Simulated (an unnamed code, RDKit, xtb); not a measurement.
# C4H12BNSi: ranking a sample of isomers, part 2 of 2

A sample of isomers of C4H12BNSi is drawn. Aim: find which of them has the lowest free energy at 298.15 K, then its properties. The sample is small against all isomers, and the most stable one of this formula need not be in it.

xtb, the unnamed code and PySCF; isolated molecules. Earlier steps stand in the parts before.

### Step 9. Energies at the top level

Single points at CCSD(T)/def2-SVP + MP2/def2-TZVPP - MP2/def2-SVP on the refined geometries decide the order.

c258b, CCSD(T)/def2-SVP:

Contents of input.yaml:

```yaml
crystal:
  periodic: [false, false, false]
  atoms:
    - {symbol: C, position_ang: [0.138964, -0.260094, 0.141096]}
    - {symbol: C, position_ang: [-0.225263, -2.763184, -0.981563]}
    - {symbol: C, position_ang: [-2.595775, 0.487874, -1.163746]}
    - {symbol: C, position_ang: [-3.892912, 0.254013, -2.000929]}
    - {symbol: B, position_ang: [-0.722249, -1.278221, -0.725486]}
    - {symbol: "N", position_ang: [-1.951407, -0.850111, -1.279633]}
    - {symbol: Si, position_ang: [-3.256378, -1.514410, -2.277668]}
    - {symbol: H, position_ang: [-0.443923, 0.123038, 0.998831]}
    - {symbol: H, position_ang: [1.069885, -0.694468, 0.537372]}
    - {symbol: H, position_ang: [0.413208, 0.630017, -0.454901]}
    - {symbol: H, position_ang: [-0.899077, -3.381371, -1.598840]}
    - {symbol: H, position_ang: [0.765961, -2.756247, -1.470840]}
    - {symbol: H, position_ang: [-0.075625, -3.287577, -0.020001]}
    - {symbol: H, position_ang: [-1.957726, 1.287242, -1.579064]}
    - {symbol: H, position_ang: [-2.807627, 0.750919, -0.112772]}
    - {symbol: H, position_ang: [-4.822129, 0.355019, -1.421750]}
    - {symbol: H, position_ang: [-3.968734, 0.891714, -2.893517]}
    - {symbol: H, position_ang: [-2.882017, -1.914308, -3.667552]}
    - {symbol: H, position_ang: [-4.034156, -2.639889, -1.677473]}
basis:
  gaussian:
    orbitals: def2-SVP
correlation:
  method: ccsd_t
  frozen_orbitals: {B: 1, H: 0, "N": 1, Si: 5, C: 1}
```

Run with:

```
$ dft run input.yaml --threads 4 --pin off --max-ram 7830MiB --events-out events.jsonl --progress --plain --runs-dir runs
```

The program printed, shortened:

```text
Warning: RAYON_NUM_THREADS=4 ignored (pool sized by the plan → 4); use --threads N
Functional definition: HF
  name "HF"
[...]
1663 factors; integrals over basis functions are off by at most 1.1e-3 eV
[...]
mean field -14321.89516895 eV, -526.3199397297 hartree, gradient 3.4e-6 eV, S^2 0.000000; 0 other end points of the search recorded, 0 dependent functions left out
11 core orbitals not correlated: weight in the atoms' cores, before any rotation towards them, 1.000 or more for the frozen orbitals, at most 0.000 for the correlated occupied ones
reference -14321.89516895 eV, -526.3199397297 hartree; 20, 20 occupied and 131, 131 virtual orbitals, 1663 factors
second order -24.86987071 eV of doubles, -0.00000000 eV of singles
cycle   1  -26.31671964 eV  change    -1.4e0 eV  update   1.1e-1
[...]
cycle   9  -27.16775006 eV  change    7.5e-6 eV  update   2.0e-5
perturbative correction -0.86616310 eV, -0.0318309067 hartree
Total energy: -14349.92908210 eV, -527.3501670360 hartree
```

Wall time 61 s (4 threads of Arm Neoverse V1, shared host); peak memory 1.7 GiB.

### Step 10. c258b at MP2/def2-TZVPP

Contents of input.yaml:

```yaml
crystal:
  periodic: [false, false, false]
  atoms:
    - symbol: C
      position_ang: [0.138964, -0.260094, 0.141096]
    - symbol: C
      position_ang: [-0.225263, -2.763184, -0.981563]
    - symbol: C
      position_ang: [-2.595775, 0.487874, -1.163746]
    - symbol: C
      position_ang: [-3.892912, 0.254013, -2.000929]
    - symbol: B
      position_ang: [-0.722249, -1.278221, -0.725486]
    - symbol: "N"
      position_ang: [-1.951407, -0.850111, -1.279633]
    - symbol: Si
      position_ang: [-3.256378, -1.514410, -2.277668]
    - symbol: H
      position_ang: [-0.443923, 0.123038, 0.998831]
    - symbol: H
      position_ang: [1.069885, -0.694468, 0.537372]
    - symbol: H
      position_ang: [0.413208, 0.630017, -0.454901]
    - symbol: H
      position_ang: [-0.899077, -3.381371, -1.598840]
    - symbol: H
      position_ang: [0.765961, -2.756247, -1.470840]
    - symbol: H
      position_ang: [-0.075625, -3.287577, -0.020001]
    - symbol: H
      position_ang: [-1.957726, 1.287242, -1.579064]
    - symbol: H
      position_ang: [-2.807627, 0.750919, -0.112772]
    - symbol: H
      position_ang: [-4.822129, 0.355019, -1.421750]
    - symbol: H
      position_ang: [-3.968734, 0.891714, -2.893517]
    - symbol: H
      position_ang: [-2.882017, -1.914308, -3.667552]
    - symbol: H
      position_ang: [-4.034156, -2.639889, -1.677473]
basis:
  gaussian:
    orbitals: def2-TZVPP
correlation:
  method: mp2
  frozen_orbitals: {B: 1, H: 0, "N": 1, Si: 5, C: 1}
```

Run with:

```
$ dft run input.yaml --threads 4 --pin off --max-ram 7830MiB --events-out events.jsonl --progress --plain --runs-dir runs
```

The program printed:

```text
Warning: RAYON_NUM_THREADS=4 ignored (pool sized by the plan → 4); use --threads N
[... 2 set-up lines as earlier in the session ...]
  exchange = exact_x
  correlation = 0
2296 factors; integrals over basis functions are off by at most 1.0e-3 eV
mean field evaluation 1: about -14324.8442 eV, gradient 5.0e1 eV
mean field evaluation 2: about -14325.1624 eV, gradient 5.0e1 eV
mean field evaluation 4: about -14331.6520 eV, gradient 6.1e0 eV
mean field evaluation 8: about -14331.7711 eV, gradient 2.9e-1 eV
mean field evaluation 16: about -14331.7715 eV, gradient 1.6e-6 eV
mean field -14331.77148984 eV, -526.6828878281 hartree, gradient 1.6e-6 eV, S^2 0.000000; 0 other end points of the search recorded, 0 dependent functions left out
11 core orbitals not correlated: weight in the atoms' cores, before any rotation towards them, 1.000 or more for the frozen orbitals, at most 0.000 for the correlated occupied ones
reference -14331.77148984 eV, -526.6828878281 hartree; 20, 20 occupied and 365, 365 virtual orbitals, 2296 factors
second order -30.55274397 eV of doubles, -0.00000000 eV of singles
Total energy: -14362.32423382 eV, -527.8056804598 hartree
```

Wall time 22 s (4 threads of Arm Neoverse V1, shared host); peak memory 1.6 GiB.

### Step 11. c088b at CCSD(T)/def2-SVP

Contents of input.yaml:

```yaml
basis:
  gaussian:
    orbitals: def2-SVP
crystal:
  periodic: [false, false, false]
  atoms:
    - {symbol: C, position_ang: [-0.339090, 0.482504, 0.138169]}
    - {symbol: C, position_ang: [-0.102959, -0.232414, -1.207308]}
    - {symbol: C, position_ang: [0.428127, 0.706820, -2.290553]}
    - {symbol: C, position_ang: [-1.429051, -0.941949, -1.586561]}
    - {symbol: B, position_ang: [-0.943459, -0.430587, 2.434995]}
    - {symbol: "N", position_ang: [-1.069802, -0.427456, 1.041846]}
    - {symbol: Si, position_ang: [-2.086783, -1.543124, 0.085949]}
    - {symbol: H, position_ang: [-0.190285, 0.341326, 2.985009]}
    - {symbol: H, position_ang: [-1.595256, -1.222216, 3.079440]}
    - {symbol: H, position_ang: [-0.935713, 1.398700, -0.040871]}
    - {symbol: H, position_ang: [0.607213, 0.799401, 0.603364]}
    - {symbol: H, position_ang: [0.655759, -1.016722, -1.024352]}
    - {symbol: H, position_ang: [1.374289, 1.182919, -1.983823]}
    - {symbol: H, position_ang: [-0.296706, 1.509595, -2.508637]}
    - {symbol: H, position_ang: [0.616452, 0.163322, -3.229901]}
    - {symbol: H, position_ang: [-2.138456, -0.212435, -2.018113]}
    - {symbol: H, position_ang: [-1.279072, -1.730221, -2.340687]}
    - {symbol: H, position_ang: [-3.545974, -1.311865, 0.289528]}
    - {symbol: H, position_ang: [-1.786669, -2.967557, 0.406414]}
magnetization:
  spin_polarized: false
  initial_magnetization: 0
correlation:
  method: ccsd_t
  frozen_orbitals: {B: 1, H: 0, "N": 1, Si: 5, C: 1}
```

Run with:

```
$ dft run input.yaml --threads 4 --pin off --max-ram 7830MiB --events-out events.jsonl --progress --plain --runs-dir runs
```

The program printed, shortened:

```text
Warning: RAYON_NUM_THREADS=4 ignored (pool sized by the plan → 4); use --threads N
[... 2 set-up lines as earlier in the session ...]
[...]
1659 factors; integrals over basis functions are off by at most 1.2e-3 eV
[...]
mean field -14321.82366348 eV, -526.3173119521 hartree, gradient 3.2e-6 eV, S^2 0.000000; 0 other end points of the search recorded, 0 dependent functions left out
11 core orbitals not correlated: weight in the atoms' cores, before any rotation towards them, 1.000 or more for the frozen orbitals, at most 0.000 for the correlated occupied ones
reference -14321.82366348 eV, -526.3173119521 hartree; 20, 20 occupied and 131, 131 virtual orbitals, 1659 factors
second order -24.96820423 eV of doubles, -0.00000000 eV of singles
cycle   1  -26.37010945 eV  change    -1.4e0 eV  update   1.1e-1
[...]
cycle   9  -27.25589022 eV  change    6.5e-6 eV  update   2.0e-5
perturbative correction -0.88412713 eV, -0.0324910727 hartree
Total energy: -14349.96368083 eV, -527.3514385157 hartree
```

Run time: 61 s. Hardware: 4 threads of Arm Neoverse V1, shared host; peak memory 1.7 GiB.

### Step 12. Free energies and the winner

Energies in kcal/mol from c258b; G adds the thermal terms to the CCSD(T)/def2-SVP + MP2/def2-TZVPP - MP2/def2-SVP energy. The columns left of the relaxed level are at the tight-binding geometries.

```csv
label,SMILES,spin,GFN2-xTB,HF/STO-3G,r2SCAN-D4/def2-SVP,B3LYP/def2-SVP,HF/def2-SVP,MP2/def2-SVP,CCSD(T)/def2-SVP + MP2/def2-TZVPP - MP2/def2-SVP,G,share at equilibrium,T1
c258b,CB(C)N1CC[SiH2]1,singlet,0.0,0.0,0.0,0.0,0.0,0.0,0.0,0.0,99.8 %,0.011
c088b,BN1C[C@H](C)C[SiH2]1,singlet,-20.2,-6.4,3.5,3.6,1.6,-0.6,1.8,3.6,0.2 %,0.011
c380b,BN([SiH3])C1CCC1,singlet,-8.1,27.5,33.1,31.1,30.2,27.4,30.1,29.6,< 0.1 %,0.011
```

Lowest found: c258b, `CB(C)N1CC[SiH2]1`, a singlet. Some bond lengths: C3–C4 1.561 Å, C1–B5 1.590 Å, C2–B5 1.587 Å, C3–N6 1.490 Å, B5–N6 1.415 Å, C4–Si7 1.900 Å, N6–Si7 1.772 Å, C1–H8 1.106 Å, C1–H9 1.101 Å, C1–H10 1.106 Å, C2–H11 1.103 Å, C2–H12 1.105 Å, C2–H13 1.105 Å, C3–H14 1.104 Å, C3–H15 1.104 Å, C4–H16 1.100 Å. Some angles: C3–C4–Si7 86.5°, C4–C3–N6 100.6°, C1–B5–C2 121.2°, C1–B5–N6 119.4°, C2–B5–N6 119.5°, C3–N6–B5 128.1°, C3–N6–Si7 93.6°, B5–N6–Si7 138.3°, C4–Si7–N6 79.4°, C3–C4–H16 113.9°.

```xyz
19

C     0.1390   -0.2601    0.1411
C    -0.2253   -2.7632   -0.9816
C    -2.5958    0.4879   -1.1637
C    -3.8929    0.2540   -2.0009
B    -0.7222   -1.2782   -0.7255
N    -1.9514   -0.8501   -1.2796
Si   -3.2564   -1.5144   -2.2777
H    -0.4439    0.1230    0.9988
H     1.0699   -0.6945    0.5374
H     0.4132    0.6300   -0.4549
H    -0.8991   -3.3814   -1.5988
H     0.7660   -2.7562   -1.4708
H    -0.0756   -3.2876   -0.0200
H    -1.9577    1.2872   -1.5791
H    -2.8076    0.7509   -0.1128
H    -4.8221    0.3550   -1.4218
H    -3.9687    0.8917   -2.8935
H    -2.8820   -1.9143   -3.6676
H    -4.0342   -2.6399   -1.6775
```

### Step 13. Results

The summary covers parts 1 to 2.

| quantity | value |
| --- | --- |
| lowest structure found | CB(C)N1CC[SiH2]1, singlet |
| next finalist | BN1C[C@H](C)C[SiH2]1, singlet, 3.6 kcal/mol higher in G |
| share at equilibrium, among the finalists | 99.8 % |
| funnel | 50 starts, 40 minima at GFN2-xTB, 8 screening runs, 3 relaxed, 3 ranked |

The search ends on `CB(C)N1CC[SiH2]1`. Among the finalists first place is clear (3.6 kcal/mol); structures outside the list aren't covered. r2SCAN-D4/def2-SVP, B3LYP/def2-SVP and HF/def2-SVP already put its bonding pattern lowest among the structures in one piece; GFN2-xTB favours the singlet BN1C[C@H](C)C[SiH2]1 (c088c, not a finalist); HF/STO-3G and MP2/def2-SVP favour the singlet BN1C[C@H](C)C[SiH2]1. Lowest found is not proven lowest: the search is finite, and each finalist counts with one conformer. Only 14 drawn patterns were tried, so whole families of isomers are missing, and the result ranks this sample alone.
